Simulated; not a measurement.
# AlNi3: one candidate structure, part 2 of 2

Where does AlNi3 go from the start given, Cu3Pd type (P4/mmm, No. 123)?

DFT PBE, scalar-relativistic, plane waves, PAW.

## Step 4: The relaxation

input.yaml

```yaml
crystal:
  lattice:
    - [3.566750433, 0.0, 0.0]
    - [0.0, 3.566750433, 0.0]
    - [0.0, 0.0, 3.566750433]
  atoms:
    - { symbol: Al, position: [0.0, 0.0, 0.0] }
    - { symbol: Ni, position: [0.0, 0.5, 0.5], spin: 0.3 }
    - { symbol: Ni, position: [0.5, 0.0, 0.5], spin: 0.3 }
    - { symbol: Ni, position: [0.5, 0.5, 0.0], spin: 0.3 }
basis:
  ecutwfc: 420
kpoints:
  mp_grid: { grid: [14, 14, 14] }
hamiltonian:
  xc: pbe
scf:
  occupations: { method: gaussian, width: 0.1 }
output:
  forces: true
  stress: true
  eigenvalues: true
  populations: true
magnetization:
  spin_polarized: true
relax:
  adjacent_minimum: "off"
  f_tol: 0.01
  max_steps: 80
  cell: { stress_tol: 0.05 }
```

Run with:

```
$ dft run input.yaml --threads 1 --pin off --max-ram 2560MiB --backend cpu --events-out ev --progress --plain --runs-dir out
```

Standard output, shortened:

```text
Warning: RAYON_NUM_THREADS=1 ignored (pool sized by the plan → 1); use --threads N
[...]
Pseudopotentials: kind: paw
Pseudopotential: Al, paw, valence charge 3, recommended cutoff 420 eV (normal), Al.paw
Pseudopotential: Ni, paw, valence charge 18, recommended cutoff 420 eV (normal), Ni.paw
Functional definition: PBE
[...]
Crystal: 4 atoms, lattice volume = 45.375 Å³
Basis set: ecut = 420 eV, 895 PW (Γ), exchange–correlation on 48×48×48 points (8 copies of the dense FFT grid, shifted against one another)
Bands: 35, of which v1, the nominal top of the filled ones, is band 29 counted from 1 (28 counted from 0)
Symmetry: 48 space group operations
Space group: Pm-3m (ITA 221), of the structure as read, at distance tolerance 3.6e-5 Å
Magnetic group: BNS 221.92 (UNI 1594), of the structure as read, at distance tolerance 3.6e-5 Å
k-points: 120 of 2744
[...]
Starting moments: Σ|m| = 0.9 μB on 3 of 4 sites
[...]
        0.000000      -0.001110       0.000000
        0.000000       0.000000      -0.001110
  P = ⅓ Tr σ = -0.0011 GPa (-0.011 kbar)
--- Band table (eV; the first three rows and the last of 240) ---
[...]
--- Relaxed structure (1 steps of the walk, 1 accepted, 1 SCFs on fresh bases) ---
  F+E_penalty+E_count = -18058.39948226 eV   max|allowed force component| = 2.440e-28 eV/Å   (the final SCF, on the basis selected at the relaxed cell)
  cell:  # Å, volume = 45.3752 Å³
    - [3.566750433, 0.0, 0.0]
    - [0.0, 3.566750433, 0.0]
    - [0.0, 0.0, 3.566750433]
  atoms:
    - { symbol: Al, position: [0.0, 0.0, 0.0] }
    - { symbol: Ni, position: [0.0, 0.49999999999999994, 0.49999999999999994] }
    - { symbol: Ni, position: [0.49999999999999994, 0.0, 0.49999999999999994] }
    - { symbol: Ni, position: [0.49999999999999994, 0.49999999999999994, 0.0] }
--- Löwdin populations: 4 sites ---
  site symbol       q [e]    m [muB]
     0     Al      3.5593    -0.0479
     1     Ni     17.6229     0.2721
     2     Ni     17.6229     0.2721
     3     Ni     17.6229     0.2721
  spilling = 0.010036 (of n_electrons = 57.000000)
```

It took 2.2 min on 1 thread of an x86-64 CPU, shared host; peak memory 0.57 GiB.

Step by step:

| step | E - E(step 1) (eV/cell) | largest force component (eV/Å) | pressure (GPa) | volume (Å³) |
| --- | --- | --- | --- | --- |
| 1 | 0.0000 | 0.0000 | 0.00 | 45.38 |
| 2 | 0.0000 | 0.0000 | 0.00 | 45.38 |

Step 1 is the start. Step 2 repeats the geometry before it on a plane-wave basis chosen anew for that cell, so its energy need not be comparable with the rows above.

|  | before | after | change |
| --- | --- | --- | --- |
| a (Å) | 3.567 | 3.567 | 0.0 % |
| b (Å) | 3.567 | 3.567 | 0.0 % |
| c (Å) | 3.567 | 3.567 | 0.0 % |
| volume (Å³/atom) | 11.34 | 11.34 | 0.0 % |
| shortest distance (Å) | 2.522 | 2.522 | 0.0 % |
| space group (0.01 Å) | Pm-3m | Pm-3m | same |

Forces and stress were held to the start's 48 operations: a distortion of lower symmetry was not tested.

Per atom:

| atom | moment in the atom's sphere (μB) | Löwdin electrons |
| --- | --- | --- |
| Al1 | -0.02 | 3.56 |
| Ni2 | 0.28 | 17.62 |
| Ni3 | 0.28 | 17.62 |
| Ni4 | 0.28 | 17.62 |

The Löwdin counts miss 0.57 of the 57 electrons, which the atomic orbitals do not span, so they are no charges.

## Step 5: The same system, input altered

input.yaml, as its differences from that of step 4:

```diff
@@ -6,3 +6,3 @@
   atoms:
-    - { symbol: Al, position: [0.0, 0.0, 0.0] }
+    - { symbol: Xx, position: [0.0, 0.0, 0.0] }
     - { symbol: Ni, position: [0.0, 0.5, 0.5], spin: 0.3 }
@@ -18,7 +18,7 @@
   occupations: { method: gaussian, width: 0.1 }
+  max_iter: 60
 output:
   forces: true
+  eigenvalues: true
   stress: true
-  eigenvalues: true
-  populations: true
 magnetization:
```

Run with:

```
$ dft run input.yaml --threads 1 --pin off --max-ram 2560MiB --backend cpu --events-out ev --progress --plain --runs-dir out
```

Standard output:

```text
Error: YAML parse error: error: line 7 column 17: `Xx` is not an element symbol (H … Og, case-exact)
 --> <input>:7:17
  |
5 |     - [0.0, 0.0, 3.566750433]
6 |   atoms:
7 |     - { symbol: Xx, position: [0.0, 0.0, 0.0] }
  |                 ^ `Xx` is not an element symbol (H … Og, case-exact)
8 |     - { symbol: Ni, position: [0.0, 0.5, 0.5], spin: 0.3 }
9 |     - { symbol: Ni, position: [0.5, 0.0, 0.5], spin: 0.3 }
  |
```

It took 0.06 s on 1 thread, shared host; peak memory 0.05 GiB.

## Step 6: What went wrong

The program refused the input before any cycle. Its message: «line 7 column 17: `Xx` is not an element symbol (H … Og, case-exact)»

The element symbol can't be resolved, so no basis or potential can be found for that atom.

Fix: mend the symbol.

## Step 7: Results

The summary covers parts 1 to 2. Changes of volume or cell count from the first structure of part 1.

Formation energies count from the elements, computed with the same settings in runs not shown here.

```
                          quantity                                                                      value
                              cell  a = 3.567 Å, b = 3.567 Å, c = 3.567 Å, α = 90.00°, β = 90.00°, γ = 90.00°
                       space group                                                            Pm-3m (No. 221)
                            volume                                                              11.34 Å³/atom
                   gap on the mesh                                                               none (metal)
formation energy from the elements                                                             -0.431 eV/atom
                    largest moment                                                                    0.28 μB
```

What this shows: The structure ended in another space group than at the start: P4/mmm to Pm-3m. With -0.43 eV/atom it lies under the elements, which doesn't yet make it stable against other compounds of them.
